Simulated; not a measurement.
# Co3Cl2: a trial structure relaxed, part 3 of 3

Where does Co3Cl2 go from the start given, anti-A-type sesquioxide type (P-3m1, No. 164)?

DFT PBE, scalar-relativistic, plane waves, PAW. The steps go on from the part before.

### 4 Relaxing cell and atoms

File input.yaml:

```yaml
crystal:
  lattice:
    - [3.8453351963, 0.0, 0.0]
    - [-1.9226675982, 3.3301579661, 0.0]
    - [0.0, 0.0, 5.4196220456]
  atoms:
    - { symbol: Co, position: [0.0, 0.0, 0.0], spin: 1.83 }
    - { symbol: Co, position: [0.3333333333, 0.6666666667, 0.6651329775], spin: 1.83 }
    - { symbol: Co, position: [0.6666666667, 0.3333333333, 0.3348670225], spin: 1.83 }
    - { symbol: Cl, position: [0.3333333333, 0.6666666667, 0.2352644166] }
    - { symbol: Cl, position: [0.6666666667, 0.3333333333, 0.7647355834] }
basis:
  ecutwfc: 420
kpoints:
  mp_grid: { grid: [12, 12, 8] }
hamiltonian:
  xc: pbe
scf:
  occupations: { method: gaussian, width: 0.1 }
output:
  forces: true
  stress: true
  eigenvalues: true
  populations: true
magnetization:
  spin_polarized: true
relax:
  adjacent_minimum: "off"
  f_tol: 0.01
  max_steps: 80
  cell: { stress_tol: 0.05 }
```

Started as:

```sh
dft run input.yaml --threads 1 --pin off --max-ram 2560MiB --backend cpu --events-out ev --progress --plain --runs-dir out
```

Output:

```text
Warning: RAYON_NUM_THREADS=1 ignored (pool sized by the plan → 1); use --threads N
Engine: dft, aarch64-unknown-linux-gnu
Pseudopotentials: kind: paw
Pseudopotential: Co, paw, valence charge 17, recommended cutoff 420 eV (normal), Co.paw
Pseudopotential: Cl, paw, valence charge 7, recommended cutoff 420 eV (normal), Cl.paw
Functional definition: PBE
  parameter kappa = 0.804
  parameter beta = 0.06672455060314922
  exchange = pbe_x(kappa = kappa, mu = beta*pi^2/3)
  correlation = pbe_c(beta = beta)
Crystal: 5 atoms, lattice volume = 69.401 Å³
Basis set: ecut = 420 eV, 1327 PW (Γ), exchange–correlation on 54×54×80 points (8 copies of the dense FFT grid, shifted against one another)
Bands: 43, of which v1, the nominal top of the filled ones, is band 33 counted from 1 (32 counted from 0)
Symmetry: 12 space group operations
Space group: P-3m1 (ITA 164), of the structure as read, at distance tolerance 4.1e-5 Å
Magnetic group: BNS 164.85 (UNI 1315), of the structure as read, at distance tolerance 4.1e-5 Å
k-points: 131 of 1152
Non-local potential: Co, projectors of the file, l = 0: 3, l = 1: 2, l = 2: 3, l = 3: 1
Non-local potential: Cl, projectors of the file, l = 0: 2, l = 1: 2, l = 2: 2
PAW form: soft (Blöchl's): semilocal exchange-correlation on the pseudo side does not see the compensation charge
PAW one-centre angular grid: Co, 590 points (default); XC on 64 Gauss nodes
PAW one-centre angular grid: Cl, 110 points (default); XC on 64 Gauss nodes
Initial density: superposition of atomic densities (chi_scale 0.1, normalization cell, long waves kept (reshape's long-wave potential 0.02 eV rms))
Starting moments: Σ|m| = 5.49 μB on 3 of 5 sites
Initial wavefunctions: pseudopotential atomic-orbital guess
Functional: x = pbe(κ = 0.804, μ = 0.2195149727645171), c = pbe(β = 0.06672455060314922)
SCF iter   1: F=—  HF=-17529.624220 eV  |F-HF|=—  |Δ(HF+E_count)|=         —  Δρ=1.17e-1 (↑1.17e-1 ↓1.11e-1)  dr2=3.31e1  dr2_m=1.09e-1  M=5.036 μB ∫|m|=5.186 μB  β_m=0.30  ethr=3.10e-3  ⟨swp⟩=6.7  Hψ=40510  notcnv=0  defer=4
Mixer restart at iter 1: flushing history
preconditioner: auto → Kerker (q_TF=auto, 2.699 Å⁻¹)  [metal: Δε(μ)=0.003 eV  Ē_g=8.496 eV  σ=0.100 eV  W_gap=0.02  n_scr=22 (ndim 8)  ℏωp=28.5 eV  f_vac=0.003  D(μ)=4.30/eV (n_scr^D=40)]
spin=Collinear: Kerker preconditioning applied to the charge; magnetization (m = ρ↑ − ρ↓) channel mixes plain (no charge-response kernel on spin).
SCF iter   2: F=—  HF=-17532.731562 eV  |F-HF|=—  |Δ(HF+E_count)|=    3.11e0  Δρ=4.48e-2 (↑4.33e-2 ↓4.48e-2)  dr2=7.74e0  dr2_m=5.75e-2  M=5.071 μB ∫|m|=5.297 μB  β_m=0.39  ethr=3.10e-3  ⟨swp⟩=3.0  Hψ=25452  notcnv=0  defer=865
SCF iter   3: F=—  HF=-17533.948040 eV  |F-HF|=—  |Δ(HF+E_count)|=    1.22e0  Δρ=2.42e-2 (↑2.10e-2 ↓2.42e-2)  dr2=2.10e0  dr2_m=2.05e-2  M=5.068 μB ∫|m|=5.346 μB  β_m=0.52  ethr=3.10e-3  ⟨swp⟩=2.9  Hψ=19861  notcnv=0  defer=909
SCF iter   4: F=—  HF=-17533.948460 eV  |F-HF|=—  |Δ(HF+E_count)|=   4.20e-4  Δρ=1.47e-2 (↑1.45e-2 ↓1.47e-2)  dr2=2.22e-1  dr2_m=6.18e-3  M=5.066 μB ∫|m|=5.420 μB  β_m=0.76  ethr=3.10e-3  ⟨swp⟩=2.9  Hψ=20052  notcnv=0  defer=921
SCF iter   5: F=—  HF=-17534.041705 eV  |F-HF|=—  |Δ(HF+E_count)|=         —  Δρ=4.38e-3 (↑4.13e-3 ↓4.38e-3)  dr2=1.71e-2  dr2_m=2.84e-3  M=5.091 μB ∫|m|=5.472 μB  β_m=0.76  ethr=3.42e-4  ⟨swp⟩=2.0  Hψ=23711  notcnv=0  defer=930
Mixer restart at iter 5: flushing history
SCF iter   6: F=—  HF=-17534.049709 eV  |F-HF|=—  |Δ(HF+E_count)|=   8.00e-3  Δρ=4.69e-3 (↑3.52e-3 ↓4.69e-3)  dr2=3.05e-2  dr2_m=1.12e-3  M=5.086 μB ∫|m|=5.473 μB  β_m=0.76  ethr=2.63e-5  ⟨swp⟩=2.0  Hψ=21587  notcnv=0  defer=930
SCF iter   7: F=—  HF=-17534.045882 eV  |F-HF|=—  |Δ(HF+E_count)|=   3.83e-3  Δρ=1.73e-3 (↑1.12e-3 ↓1.73e-3)  dr2=2.77e-3  dr2_m=2.16e-4  M=5.089 μB ∫|m|=5.480 μB  β_m=0.79  ethr=2.63e-5  ⟨swp⟩=2.2  Hψ=19909  notcnv=0  defer=930
SCF iter   8: F=—  HF=-17534.046837 eV  |F-HF|=—  |Δ(HF+E_count)|=   9.55e-4  Δρ=1.07e-3 (↑5.95e-4 ↓1.07e-3)  dr2=9.76e-4  dr2_m=5.31e-5  M=5.090 μB ∫|m|=5.485 μB  β_m=0.86  ethr=4.27e-6  ⟨swp⟩=2.0  Hψ=14619  notcnv=0  defer=922
SCF iter   9: F=—  HF=-17534.046985 eV  |F-HF|=—  |Δ(HF+E_count)|=   1.48e-4  Δρ=8.51e-4 (↑5.42e-4 ↓8.51e-4)  dr2=8.21e-4  dr2_m=3.87e-5  M=5.089 μB ∫|m|=5.485 μB  β_m=0.70  ethr=1.50e-6  ⟨swp⟩=2.0  Hψ=18257  notcnv=0  defer=922
SCF iter  10: F=—  HF=-17534.046881 eV  |F-HF|=—  |Δ(HF+E_count)|=   1.04e-4  Δρ=1.57e-4 (↑1.02e-4 ↓1.57e-4)  dr2=2.64e-5  dr2_m=1.27e-6  M=5.089 μB ∫|m|=5.486 μB  β_m=0.85  ethr=1.26e-6  ⟨swp⟩=2.0  Hψ=18222  notcnv=0  defer=922
SCF iter  11: F=—  HF=-17534.046893 eV  |F-HF|=—  |Δ(HF+E_count)|=   1.16e-5  Δρ=2.01e-4 (↑5.59e-5 ↓2.01e-4)  dr2=3.36e-5  dr2_m=3.74e-6  M=5.089 μB ∫|m|=5.486 μB  β_m=0.85  ethr=4.06e-8  ⟨swp⟩=2.0  Hψ=14963  notcnv=0  defer=922
SCF iter  12: F=—  HF=-17534.046895 eV  |F-HF|=—  |Δ(HF+E_count)|=   2.23e-6  Δρ=2.80e-5 (↑1.98e-5 ↓2.80e-5)  dr2=1.24e-6  dr2_m=7.78e-8  M=5.089 μB ∫|m|=5.486 μB  β_m=0.93  ethr=4.06e-8  ⟨swp⟩=2.0  Hψ=14236  notcnv=0  defer=922
SCF iter  13: F=—  HF=-17534.046895 eV  |F-HF|=—  |Δ(HF+E_count)|=   6.23e-7  Δρ=4.56e-5 (↑1.15e-5 ↓4.56e-5)  dr2=1.73e-6  dr2_m=2.08e-7  M=5.089 μB ∫|m|=5.486 μB  β_m=0.93  ethr=1.91e-9  ⟨swp⟩=2.0  Hψ=19575  notcnv=0  defer=922
SCF iter  14: F=—  HF=-17534.046896 eV  |F-HF|=—  |Δ(HF+E_count)|=   9.11e-8  Δρ=1.01e-5 (↑7.61e-6 ↓1.01e-5)  dr2=1.99e-7  dr2_m=1.33e-9  M=5.089 μB ∫|m|=5.486 μB  β_m=0.96  ethr=1.91e-9  ⟨swp⟩=2.0  Hψ=13971  notcnv=0  defer=922
SCF iter  15: F=—  HF=-17534.046896 eV  |F-HF|=—  |Δ(HF+E_count)|=   6.82e-9  Δρ=4.62e-6 (↑2.55e-6 ↓4.62e-6)  dr2=2.45e-8  dr2_m=9.43e-10  M=5.089 μB ∫|m|=5.486 μB  β_m=0.84  ethr=3.06e-10  ⟨swp⟩=2.0  Hψ=14015  notcnv=0  defer=922
SCF iter  16: F=-17534.046895 eV  HF=-17534.046896 eV  |F-HF|=1.71e-8  |Δ(HF+E_count)|=  5.68e-10  Δρ=5.03e-6 (↑2.09e-6 ↓5.03e-6)  dr2=2.26e-8  dr2_m=2.07e-9  M=5.089 μB ∫|m|=5.486 μB  ethr=3.77e-11  ⟨swp⟩=8.2  Hψ=45474  notcnv=0
SCF 1 converged in 16 iterations: F = -17534.046895 eV  dr2 = 2.26e-8
relax step   1: F+E_penalty+E_count = -17534.04689550 eV  Δ(F+E_penalty+E_count) = +0.000e0 eV  max|allowed force component| = 3.026e-2 eV/Å  Δτ_max = 0.0000 Å  P = -0.050 GPa  Ω = 69.401 Å³  (16 SCF iters, dr2 threshold 1.00e-7 eV, accepted)
[... 15 lines left out ...]
relax step   2: F+E_penalty+E_count = -17534.04702134 eV  Δ(F+E_penalty+E_count) = -1.258e-4 eV  max|allowed force component| = 3.082e-2 eV/Å  Δτ_max = 0.0008 Å  P = -0.040 GPa  Ω = 69.405 Å³  energy of the carried Pulay correction = -1.639e-6 eV  (8 SCF iters, dr2 threshold 9.44e-8 eV, accepted)
[... 19 lines left out ...]
relax step   3: F+E_penalty+E_count = -17534.04807533 eV  Δ(F+E_penalty+E_count) = -1.054e-3 eV  max|allowed force component| = 2.728e-2 eV/Å  Δτ_max = 0.0221 Å  P = -0.003 GPa  Ω = 69.508 Å³  energy of the carried Pulay correction = -5.419e-5 eV  (12 SCF iters, dr2 threshold 7.84e-8 eV, accepted)
[... 16 lines left out ...]
relax step   4: F+E_penalty+E_count = -17534.04792644 eV  Δ(F+E_penalty+E_count) = +1.489e-4 eV  max|allowed force component| = 4.579e-2 eV/Å  Δτ_max = 0.0144 Å  P = +0.083 GPa  Ω = 69.605 Å³  energy of the carried Pulay correction = -1.036e-4 eV  (11 SCF iters, dr2 threshold 7.83e-8 eV, rejected (line search))
[... 20 lines left out ...]
relax step   5: F+E_penalty+E_count = -17534.04832720 eV  Δ(F+E_penalty+E_count) = -2.519e-4 eV  max|allowed force component| = 7.151e-4 eV/Å  Δτ_max = 0.0072 Å  P = -0.024 GPa  Ω = 69.575 Å³  energy of the carried Pulay correction = -8.841e-5 eV  (16 SCF iters, accepted)
[... 15 lines left out ...]
relax step   6: F+E_penalty+E_count = -17534.04841693 eV  Δ(F+E_penalty+E_count) = -8.973e-5 eV  max|allowed force component| = 7.266e-4 eV/Å  Δτ_max = 0.0000 Å  P = -0.023 GPa  Ω = 69.575 Å³  stress off target by 2.43e-2 GPa  SCF on the basis re-selected at this cell (its energy is not comparable with the rows above)  (11 SCF iters)
basis re-selected at this cell: Δ(F+E_penalty+E_count) = -8.973e-5 eV, ΔP = +0.001 GPa vs the last step (what re-selecting the basis moved, of the pressure what is left beyond the Pulay correction that the steps carried, after the strain that the cell walked since its last selection, with what the two solves' SCF thresholds leave and, on support functions, any second-order correction that the steps lacked; it is no measure of the basis error at this ecutwfc). This SCF's stress stands 2.43e-2 GPa from its target on what of the cell is left free (relax.cell.stress_tol is 5.00e-2 GPa) and its largest allowed force component is 7.27e-4 eV/Å (relax.f_tol is 1.00e-2 eV/Å): within both
SCF converged after 11 iterations
Magnetization: 5.0852 μB (35.0426 up, 29.9574 down)
Absolute magnetization: 5.4847 μB (∫|ρ↑−ρ↓|, with the PAW one-centre terms)
Spin contamination: 0.0948 ħ² per cell (⟨S²⟩ above its minimum at these occupations)
Per-site moments (μB) at R_I (Å): [(1.7794605375851642, 1.0587489378416062), (1.593975582989687, 0.936561319604798), (1.593975582989686, 0.936561319604798), (0.11888273573670656, 0.936561319604798), (0.11888273573670662, 0.936561319604798)]
Free energy (F): -17534.048417 eV
Harris-Foulkes:  -17534.048417 eV  (|F-HF|=3.64e-12)
Internal energy: -17534.029719 eV  (E = F + TS)
E sigma→0 (E₀):  -17534.039068 eV
Entropy (-TS):   -0.018698 eV (-3.740 meV/atom)
Fermi energy:    13.919981 eV
--- Per-component energies (eV) ---
  E_band       = -915.974426
  E_kinetic    = 1680.128763
  E_local      = -10986.186985  (includes V_loc(G=0)·N_el)
  E_nonlocal   = 1465.178221
  E_hartree    = 4639.947143
  E_xc         = -683.614495
  E_vxc        = -849.915555  (∫ρ·V_xc dr)
  E_paw        = -5890.887743  (= ΣΔE_a)
  E_vpaw       = -1505.073471  (= ΣTr[D̂ρ^β])
  E_aug_tail   = 0.000381  (compensation charges beyond the density's cutoff)
  E_ewald      = -7758.595003
  E_smearing   = -0.018698  (= −TS)
  E_closure    = 0.000000  (closes the sum)
  Σ components = -17534.048417   (vs F -17534.048417, Δ=0.00e0)
--- Forces (eV/Å), atoms counted from 1 ---
  atom   1  Co     0.00000000     0.00000000     0.00000000
  atom   2  Co    -0.00000000    -0.00000000     0.00072658
  atom   3  Co     0.00000000     0.00000000    -0.00072658
  atom   4  Cl    -0.00000000    -0.00000000     0.00065136
  atom   5  Cl     0.00000000     0.00000000    -0.00065136
  max |Σ_I F_I| component: 5.78e-17 eV/Å
--- Stress (GPa, compression-positive) ---
       -0.024293      -0.000000       0.000000
       -0.000000      -0.024293       0.000000
        0.000000       0.000000      -0.020467
  P = ⅓ Tr σ = -0.0230 GPa (-0.230 kbar)
--- Band table (eV; the first three rows and the last of 262) ---
  k-point 0 ↑: bands = ["-81.8237", "-81.7328", "-81.7293", "-45.1753", "-45.1753", "-45.1456", "-45.1259", "-45.1021", "-45.0619", "-45.0619", "-45.0491", "-45.0491", "-5.5402", "-4.6351", "4.8616", "6.1837", "6.1837", "6.7623", "6.7623", "7.8790", "10.4454", "10.4454", "11.3034", "11.5815", "11.5815", "11.9082", "11.9082", "12.1304", "12.1962", "12.1962", "12.7089", "12.9075", "13.2286", "13.2286", "13.5630", "13.5630", "14.4447", "18.2335", "18.2335", "19.5456", "20.2597", "20.2597", "22.6601"]
[... 3 lines left out ...]
--- Relaxed structure (5 steps of the walk, 4 accepted, 1 SCFs on fresh bases) ---
  F+E_penalty+E_count = -17534.04841693 eV   max|allowed force component| = 7.266e-4 eV/Å   (the final SCF, on the basis selected at the relaxed cell)
  cell:  # Å, volume = 69.5753 Å³
    - [3.8356762541263003, 2.8794985058677272e-11, -3.592739211842229e-19]
    - [-1.9178381270880873, 3.3217930767517148, 1.79636960589306e-18]
    - [-5.063612830417383e-19, 2.6311304074901564e-18, 5.460600757184659]
  atoms:
    - { symbol: Co, position: [3.671785152270118e-34, -1.0289452916079315e-34, 6.401640045675038e-20] }
    - { symbol: Co, position: [0.3333333333333333, 0.6666666666666666, 0.6706663968981584] }
    - { symbol: Co, position: [0.6666666666666666, 0.3333333333333333, 0.32933360310184145] }
    - { symbol: Cl, position: [0.3333333333333333, 0.6666666666666666, 0.23761974808150266] }
    - { symbol: Cl, position: [0.6666666666666666, 0.3333333333333333, 0.7623802519184973] }
--- Löwdin populations: 5 sites ---
  site symbol       q [e]    m [muB]
     0     Co     16.5849     1.7306
     1     Co     16.5837     1.5746
     2     Co     16.5837     1.5746
     3     Cl      7.1442     0.2130
     4     Cl      7.1442     0.2130
  spilling = 0.014759 (of n_electrons = 65.000000)
```

It took 11 min on 1 thread of Arm Neoverse N1, shared host; peak memory 0.78 GiB.

Relaxation path:

| step | E - E(step 1) (eV/cell) | largest force component (eV/Å) | pressure (GPa) | volume (Å³) |
| --- | --- | --- | --- | --- |
| 1 | 0.0000 | 0.0303 | -0.05 | 69.40 |
| 2 | -0.0001 | 0.0308 | -0.04 | 69.40 |
| 3 | -0.0012 | 0.0273 | 0.00 | 69.51 |
| 4 | -0.0010 | 0.0458 | 0.08 | 69.61 |
| 5 | -0.0014 | 0.0007 | -0.02 | 69.58 |
| 6 | -0.0015 | 0.0007 | -0.02 | 69.58 |

Step 1 is the start. Step 6 repeats the geometry before it on a plane-wave basis chosen anew for that cell, so its energy need not be comparable with the rows above. Step 4 was tried and not accepted.

|  | before | after | change |
| --- | --- | --- | --- |
| a (Å) | 3.845 | 3.836 | -0.3 % |
| b (Å) | 3.845 | 3.836 | -0.3 % |
| c (Å) | 5.420 | 5.461 | +0.8 % |
| volume (Å³/atom) | 13.88 | 13.92 | +0.3 % |
| shortest distance (Å) | 2.285 | 2.270 | -0.6 % |
| space group (0.01 Å) | P-3m1 | P-3m1 | same |

Forces and stress were held to the start's 12 operations: a distortion of lower symmetry was not tested.

Per atom:

| atom | moment in the atom's sphere (μB) | Löwdin electrons |
| --- | --- | --- |
| Co1 | 1.78 | 16.59 |
| Co2 | 1.59 | 16.58 |
| Co3 | 1.59 | 16.58 |
| Cl4 | 0.12 | 7.14 |
| Cl5 | 0.12 | 7.14 |

The Löwdin counts miss 0.96 of the 65 electrons, which the atomic orbitals do not span, so they are no charges.

### 5 Results

What follows sums up all 3 parts. Changes of volume or cell count from the first structure of part 1.

Formation energies count from the elements, computed with the same settings in runs not shown here.

| quantity | value |
| --- | --- |
| cell | a = 3.836 Å, b = 3.836 Å, c = 5.461 Å, α = 90.00°, β = 90.00°, γ = 120.00° |
| space group | P-3m1 (No. 164) |
| volume | 13.92 Å³/atom |
| gap on the mesh | none (metal) |
| formation energy from the elements | +0.661 eV/atom |
| largest moment | 1.78 μB |

What this shows: The space group stayed P-3m1, and from the first guess the volume went from 16.01 to 13.92 Å³/atom. The formation energy of +0.66 eV/atom is positive, so the elements lie lower than this structure; another structure of the compound can lie lower.
